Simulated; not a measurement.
# Ti2HC: the cost of one run

Computed with an electronic-structure code (DFT PBE, scalar-relativistic, plane waves, PAW, unless a step's input says otherwise).

### Step 1. The system as given

Symmetry: P6_3/mmc, No. 194, hexagonal system. Conventional cell: a = 2.592 Å, b = 2.592 Å, c = 12.569 Å, α = 90.00°, β = 90.00°, γ = 120.00°. Around Ti (site symmetry 3m) lie 3 C at 1.93 Å and 3 H at 2.44 Å. H (site symmetry -3m) has 6 Ti at 2.44 Å in its first shell of neighbours. C (site symmetry -6m2) is surrounded by 6 Ti at 1.93 Å.

Structure file:

```cif
data_structure
_symmetry_space_group_name_H-M 'P 1'
_symmetry_Int_Tables_number 1
_cell_length_a 2.5921
_cell_length_b 2.5921
_cell_length_c 12.5694
_cell_angle_alpha 90.000
_cell_angle_beta 90.000
_cell_angle_gamma 120.000
_cell_volume 73.14
loop_
_atom_site_label
_atom_site_type_symbol
_atom_site_fract_x
_atom_site_fract_y
_atom_site_fract_z
_atom_site_occupancy
Ti1 Ti 0.33333 0.66667 0.15300 1
Ti2 Ti 0.66667 0.33333 0.65300 1
Ti3 Ti 0.33333 0.66667 0.34700 1
Ti4 Ti 0.66667 0.33333 0.84700 1
H1 H 0.00000 0.00000 0.00000 1
H2 H 0.00000 0.00000 0.50000 1
C1 C 0.00000 0.00000 0.25000 1
C2 C 0.00000 0.00000 0.75000 1
```

This is candidate A: KNbS2 type (P6_3/mmc, No. 194).

(A quick probe on a coarse mesh, which set the mesh and smearing, is not shown.)

### Step 3. A loose first relaxation (candidate A)

Contents of input.yaml:

```yaml
crystal:
  lattice:
    - [2.592136796, 0.0, 0.0]
    - [-1.296068398, 2.2448563154, 0.0]
    - [0.0, 0.0, 12.5693530378]
  atoms:
    - { symbol: Ti, position: [0.3333333333, 0.6666666667, 0.153] }
    - { symbol: Ti, position: [0.6666666667, 0.3333333333, 0.653] }
    - { symbol: Ti, position: [0.3333333333, 0.6666666667, 0.347] }
    - { symbol: Ti, position: [0.6666666667, 0.3333333333, 0.847] }
    - { symbol: H, position: [0.0, 0.0, 0.0] }
    - { symbol: H, position: [0.0, 0.0, 0.5] }
    - { symbol: C, position: [0.0, 0.0, 0.25] }
    - { symbol: C, position: [0.0, 0.0, 0.75] }
basis:
  ecutwfc: 420
kpoints:
  mp_grid: { grid: [6, 6, 2] }
hamiltonian:
  xc: pbe
scf:
  occupations: { method: gaussian, width: 0.1 }
  lower_state_search: "off"
output:
  forces: true
  stress: true
  eigenvalues: true
relax:
  adjacent_minimum: "off"
  f_tol: 0.04
  max_steps: 70
  cell: { stress_tol: 0.4 }
```

Launch:

```bash
$ dft run input.yaml --threads 1 --pin off --max-ram 2560MiB --backend cpu --events-out ev --progress --plain --runs-dir out
```

What time and memory should one allow on 1 thread of Arm Neoverse V1, shared host?

About 35 s, with a peak of 0.37 GiB.
